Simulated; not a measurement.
# InH2Et (C2H7In): trial inputs and their diagnosis

Aim: try 1 input for InH2Et (C2H7In) as typed, read how each ends, and find what has to change.

The runs use an electronic-structure code, Gaussian basis; the settings change from run to run.

2 further runs of the same task are left out: 2 set aside as unsound or not needed.

## (1) The relaxed structure

The geometry comes from an earlier relaxation with PBE-D4/def2-SVP; it is a stationary point, not always the lowest conformer. In takes a core potential in def2 sets; no spin-orbit term is included.

10 atoms, charge 0, spin multiplicity 1.

Atoms are counted from 1 here; the program's logs count them from 0.

Bond lengths: In1–H2 1.756 Å, In1–H3 1.756 Å, In1–C4 2.203 Å, C4–C5 1.535 Å, C4–H6 1.110 Å, C4–H7 1.110 Å, C5–H8 1.113 Å, C5–H9 1.111 Å, C5–H10 1.111 Å. Angles: H2–In1–H3 118.6°, H2–In1–C4 120.5°, H3–In1–C4 120.9°, In1–C4–C5 112.6°, In1–C4–H6 107.7°, In1–C4–H7 107.5°, C5–C4–H6 110.8°, C5–C4–H7 110.7°, H6–C4–H7 107.2°, C4–C5–H8 111.6°, C4–C5–H9 112.3°, C4–C5–H10 112.3°, H8–C5–H9 106.5°, H8–C5–H10 106.6°, H9–C5–H10 107.1°.

## (2) Input 1

The input, in.yaml:

```yaml
crystal:
  periodic: [true, true, true]
  atoms:
    - {symbol: In, position_ang: [0.813681, 1.507852, 0.584736]}
    - {symbol: H, position_ang: [2.569943, 1.521507, 0.599071]}
    - {symbol: H, position_ang: [-0.039609, 3.041748, 0.529177]}
    - {symbol: C, position_ang: [-0.288160, -0.400250, 0.568236]}
    - {symbol: C, position_ang: [-0.474525, -0.963123, -0.848143]}
    - {symbol: H, position_ang: [-1.269404, -0.227984, 1.056813]}
    - {symbol: H, position_ang: [0.273779, -1.115396, 1.204414]}
    - {symbol: H, position_ang: [-1.027673, -1.928427, -0.836284]}
    - {symbol: H, position_ang: [-1.051936, -0.276390, -1.502827]}
    - {symbol: H, position_ang: [0.493914, -1.159526, -1.355213]}
basis:
  gaussian: {orbitals: def2-SVP, final_grid: {core_spheres: 20, valence_spheres: 16, degree: 47}}
hamiltonian: {xc: {name: LC-wPBE}}
scf: {omitted_lower_state_checks: [starts]}
output: {forces: true}
```

Run with:

```
$ dft run in.yaml --threads 4 --pin off --events-out ev --progress --plain --max-ram 3916MiB
```

The log of the run:

```text
Error: YAML parse error: error: line 2 column 3: crystal: missing field `lattice` (a structure is typed as `lattice` and `atoms`, a molecule's as `atoms` in Å alone, or read from a run's directory, `checkpoint`)
 --> <input>:2:3
  |
1 | crystal:
2 |   periodic: [true, true, true]
  |   ^ crystal: missing field `lattice` (a structure is typed as `lattice` and `atoms`, a molecule's as `atoms` in Å alone, or read from a run's directory, `checkpoint`)
3 |   atoms:
4 |     - {symbol: In, position_ang: [0.813681, 1.507852, 0.584736]}
  |
```

Wall time 0.05 s (4 threads of Arm Neoverse V1, shared host).

What is wrong: Refused before any calculation. The molecule is marked periodic without a cell. To mend it, set periodic to false, or give a lattice.

## (3) How the tries ended

| input | level | ended | cause | time |
| --- | --- | --- | --- | --- |
| 1 | LC-wPBE/def2-SVP | refused | the molecule is marked periodic without a cell | 0.05 s |

1 refused. A refusal costs next to no computing time.
